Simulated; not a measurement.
# Exchange and kinetic functionals tested on atomic densities: Bh⁷⁺, In⁺, Ar¹⁵⁺, Cr⁶⁺, Lr³⁺, Sb³⁺

Aim: take each self-consistent density and evaluate many functionals on it, against the exact exchange and kinetic energies of the same orbitals. Every spin shell is full or empty, so the densities are truly spherical.

The numbers are computed with a radial shooting solver on a logarithmic mesh, Libxc functionals (non-relativistic Kohn-Sham, PBE, spin-polarised, spherical densities, point nucleus; open shells are filled with parallel spins first), except any that are marked as measured or tabulated.

### Step 1. Starting point

```
species : Bh⁷⁺ ([Rn] 5f14), In⁺ ([Kr] 4d10 5s2), Ar¹⁵⁺ ([He] 2s1), Cr⁶⁺ ([Ar]), Lr³⁺ ([Rn] 5f14), Sb³⁺ ([Kr] 4d10 5s2)
```

In the logs a row gives level, spin channel, occupation and eigenvalue; Etot, Ekin, Encl (electron-nucleus), Eh (Hartree) and Exc are energies, all in hartree; err is the last residual, it the number of iterations.

### Step 2. Bh⁷⁺, [Rn] 5f14

The run's settings:

```text
Z 107
configuration [Rn] 5f14
relativity non-relativistic
functional pbe,pbe
spin polarised
nucleus point
```

The log of the run:

```text
1s      1   1.0000       -5055.14099870
2s      1   1.0000        -906.71927840
2p      1   3.0000        -881.78483098
3s      1   1.0000        -242.55292778
3p      1   3.0000        -229.93558874
3d      1   5.0000        -206.35159179
4s      1   1.0000         -68.63909218
4p      1   3.0000         -62.50061981
4d      1   5.0000         -50.97307796
4f      1   7.0000         -34.76160667
5s      1   1.0000         -18.27327828
5p      1   3.0000         -15.65878264
5d      1   5.0000         -10.94438691
5f      1   7.0000          -5.06569225
6s      1   1.0000          -5.23791230
6p      1   3.0000          -4.39554523
1s      2   1.0000       -5055.14099870
2s      2   1.0000        -906.71927840
2p      2   3.0000        -881.78483098
3s      2   1.0000        -242.55292778
3p      2   3.0000        -229.93558874
3d      2   5.0000        -206.35159179
4s      2   1.0000         -68.63909218
4p      2   3.0000         -62.50061981
4d      2   5.0000         -50.97307796
4f      2   7.0000         -34.76160667
5s      2   1.0000         -18.27327828
5p      2   3.0000         -15.65878264
5d      2   5.0000         -10.94438691
5f      2   7.0000          -5.06569225
6s      2   1.0000          -5.23791230
6p      2   3.0000          -4.39554523
Etot -36729.211587364014
Ekin 36723.08886421832
Encl -86801.36311568115
Eh 13904.224442150276
Exc -555.1617780514662
err 6.455091120876764e-09
it 14
```

The top filled level is 6p, -119.61 eV. Exact exchange of these orbitals: -550.254 hartree.

Sizes of the orbitals, from the radial functions (bohr):

```
level  occupation  energy (eV)     <r>  outermost maximum (interpolated)  90 % within  nodes
   4d          10      -1387.0  0.2894                             0.271        0.424      1
   4f          14      -945.91  0.2685                             0.223        0.408      0
   5s           2      -497.24  0.5953                             0.572        0.835      4
   5p           6      -426.10  0.6119                             0.583        0.865      3
   5d          10      -297.81  0.6533                             0.606        0.941      2
   6s           2      -142.53   1.256                              1.18         1.76      5
   5f          14      -137.84  0.7790                             0.663         1.18      1
   6p           6      -119.61   1.352                              1.25         1.90      4
```

Radial density 4πr²ρ:

```
r (bohr)  4πr²ρ (e/bohr)
0.000543           2.928
0.000836           6.524
 0.00129           14.05
 0.00198           28.74
 0.00308           54.84
 0.00474           91.44
 0.00731           127.3
  0.0113           139.7
  0.0173           131.1
  0.0267           156.8
  0.0411           203.8
  0.0639           182.1
  0.0984           203.3
   0.152           164.3
   0.233           161.8
   0.359           84.30
   0.554           67.76
   0.853           35.75
    1.32           12.60
    2.04           1.737
    3.14         0.02177
```

### Step 3. In⁺, [Kr] 4d10 5s2

The run's settings:

```text
Z 49
configuration [Kr] 4d10 5s2
relativity non-relativistic
functional pbe,pbe
spin polarised
nucleus point
```

The log of the run:

```text
1s      1   1.0000        -985.05237765
2s      1   1.0000        -144.48036946
2p      1   3.0000        -134.94625829
3s      1   1.0000         -27.53344109
3p      1   3.0000         -23.63119185
3d      1   5.0000         -16.40266755
4s      1   1.0000          -4.34441950
4p      1   3.0000          -3.07150509
4d      1   5.0000          -0.99854880
5s      1   1.0000          -0.52295491
1s      2   1.0000        -985.05237765
2s      2   1.0000        -144.48036946
2p      2   3.0000        -134.94625829
3s      2   1.0000         -27.53344109
3p      2   3.0000         -23.63119185
3d      2   5.0000         -16.40266755
4s      2   1.0000          -4.34441950
4p      2   3.0000          -3.07150509
4d      2   5.0000          -0.99854880
5s      2   1.0000          -0.52295491
Etot -5741.889905162472
Ekin 5739.594927369617
Encl -13647.620717154612
Eh 2321.624907055618
Exc -155.48902243309553
err 6.16538370867436e-09
it 14
```

5s is the highest filled level (-14.230 eV). Exact exchange of these orbitals: -153.542 hartree.

### Step 4. Ar¹⁵⁺, [He] 2s1

The run's settings:

```text
Z 18
configuration [He] 2s1
relativity non-relativistic
functional pbe,pbe
spin polarised
nucleus point
```

The log of the run:

```text
1s      1   1.0000        -143.48625849
2s      1   1.0000         -32.67727774
1s      2   1.0000        -143.31492654
2s      2   0.0000         -31.82883133
Etot -346.33069781880977
Ekin 346.27183800547635
Encl -710.4046371413117
Eh 30.297631133419813
Exc -12.49552981639425
err 1.603657939254104e-09
it 13
```

The top filled level is 2s up, -889.19 eV. Exact exchange of these orbitals: -12.6094 hartree.

### Step 5. Cr⁶⁺, [Ar]

The run's settings:

```text
Z 24
configuration [Ar]
relativity non-relativistic
functional pbe,pbe
spin polarised
nucleus point
```

The log of the run:

```text
1s      1   1.0000        -218.57450174
2s      1   1.0000         -28.49641570
2p      1   3.0000         -24.85540754
3s      1   1.0000          -6.51041984
3p      1   3.0000          -5.45393444
1s      2   1.0000        -218.57450174
2s      2   1.0000         -28.49641570
2p      2   3.0000         -24.85540754
3s      2   1.0000          -6.51041984
3p      2   3.0000          -5.45393444
Etot -1034.4010261605463
Ekin 1033.6957534270323
Encl -2381.823630344329
Eh 358.6570899305417
Exc -44.93023917379121
err 2.150999647907547e-09
it 13
```

Highest occupied level: 3p at -148.41 eV. Exact exchange of these orbitals: -44.3861 hartree.

### Step 6. Lr³⁺, [Rn] 5f14

The run's settings:

```text
Z 103
configuration [Rn] 5f14
relativity non-relativistic
functional pbe,pbe
spin polarised
nucleus point
```

The log of the run:

```text
1s      1   1.0000       -4668.38329609
2s      1   1.0000        -828.92137468
2p      1   3.0000        -805.09321140
3s      1   1.0000        -217.13737952
3p      1   3.0000        -205.17955173
3d      1   5.0000        -182.83200567
4s      1   1.0000         -58.46564907
4p      1   3.0000         -52.71937261
4d      1   5.0000         -41.94437222
4f      1   7.0000         -26.83425037
5s      1   1.0000         -13.51424407
5p      1   3.0000         -11.12825871
5d      1   5.0000          -6.86453957
5f      1   7.0000          -1.73230424
6s      1   1.0000          -2.53198656
6p      1   3.0000          -1.86632083
1s      2   1.0000       -4668.38329609
2s      2   1.0000        -828.92137468
2p      2   3.0000        -805.09321140
3s      2   1.0000        -217.13737952
3p      2   3.0000        -205.17955173
3d      2   5.0000        -182.83200567
4s      2   1.0000         -58.46564907
4p      2   3.0000         -52.71937261
4d      2   5.0000         -41.94437222
4f      2   7.0000         -26.83425037
5s      2   1.0000         -13.51424407
5p      2   3.0000         -11.12825871
5d      2   5.0000          -6.86453957
5f      2   7.0000          -1.73230424
6s      2   1.0000          -2.53198656
6p      2   3.0000          -1.86632083
Etot -33561.63798633732
Ekin 33555.64771673779
Encl -79568.63920176643
Eh 12975.724574951937
Exc -524.3710762606147
err 4.168207322150309e-09
it 15
```

The top filled level is 5f, -47.138 eV. Exact exchange of these orbitals: -519.344 hartree.

### Step 7. Sb³⁺, [Kr] 4d10 5s2

The run's settings:

```text
Z 51
configuration [Kr] 4d10 5s2
relativity non-relativistic
functional pbe,pbe
spin polarised
nucleus point
```

The log of the run:

```text
1s      1   1.0000       -1073.09949996
2s      1   1.0000        -160.39478011
2p      1   3.0000        -150.35005881
3s      1   1.0000         -32.22181431
3p      1   3.0000         -28.05210416
3d      1   5.0000         -20.31400561
4s      1   1.0000          -6.13839478
4p      1   3.0000          -4.72668690
4d      1   5.0000          -2.36248174
5s      1   1.0000          -1.37677428
1s      2   1.0000       -1073.09949996
2s      2   1.0000        -160.39478011
2p      2   3.0000        -150.35005881
3s      2   1.0000         -32.22181431
3p      2   3.0000         -28.05210416
3d      2   5.0000         -20.31400561
4s      2   1.0000          -6.13839478
4p      2   3.0000          -4.72668690
4d      2   5.0000          -2.36248174
5s      2   1.0000          -1.37677428
Etot -6313.606024776397
Ekin 6311.253537576629
Encl -14952.02043974198
Eh 2492.040898787425
Exc -164.88002139847123
err 2.0457006257872496e-09
it 14
```

The top filled level is 5s, -37.464 eV. Exact exchange of these orbitals: -162.943 hartree.

### Step 8. What came out

```csv
error in magnitude (%),Bh⁷⁺,In⁺,Ar¹⁵⁺,Cr⁶⁺,Lr³⁺,Sb³⁺
"exchange, LDA",-3.34,-4.87,-13.20,-7.16,-3.36,-4.83
"exchange, PBE",-0.33,-0.40,-1.37,-0.54,-0.31,-0.42
"exchange, PBEsol",-1.60,-2.26,-5.61,-3.20,-1.59,-2.25
"exchange, AM05",-3.19,-4.54,-10.33,-6.35,-3.20,-4.49
"exchange, G96",+0.48,+0.36,-0.16,+0.18,+0.50,+0.35
"exchange, EV93",-0.57,-0.26,+4.14,+0.71,-0.55,-0.28
"exchange, SCAN",-0.03,+0.19,-0.22,+0.30,+0.01,+0.17
"exchange, Tao-Mo",-0.83,-0.78,+0.44,-0.32,-0.80,-0.81
"exchange, TASK",-1.61,-2.24,-1.88,-2.84,-1.62,-2.22
"kinetic, Thomas-Fermi",-4.19,-5.32,-9.94,-6.82,-4.24,-5.26
"kinetic, TF + vW",+27.91,+36.52,+82.90,+47.47,+28.26,+36.05
"kinetic, TF + vW/9",-0.62,-0.67,+0.37,-0.78,-0.63,-0.67
"kinetic, TF + vW/5",+2.23,+3.05,+8.63,+4.04,+2.26,+3.00
"kinetic, APBEK",+0.06,+0.13,+0.13,+0.06,+0.06,+0.13
"kinetic, revAPBEK",+0.17,+0.31,+0.94,+0.35,+0.18,+0.30
"kinetic, Perdew 92",-0.62,-0.66,+0.39,-0.77,-0.62,-0.66
"kinetic, Pearson",-0.75,-0.91,-4.06,-1.43,-0.76,-0.91
"kinetic, PG1",+11.11,+15.20,+47.50,+21.12,+11.26,+14.97
```

Negative means that the magnitude is too small. For exchange the mean absolute error is least for SCAN (0.15 %) and largest for LDA (6.13 %). Among the orbital-free kinetic functionals APBEK (0.09 %) does best and TF + vW (43.19 %) worst. The functionals are evaluated on one density each, not self-consistently.

Run times: 6 timed runs behind this took 0.07 to 0.36 s of wall time each (median 0.21 s), on one thread (processor not recorded).
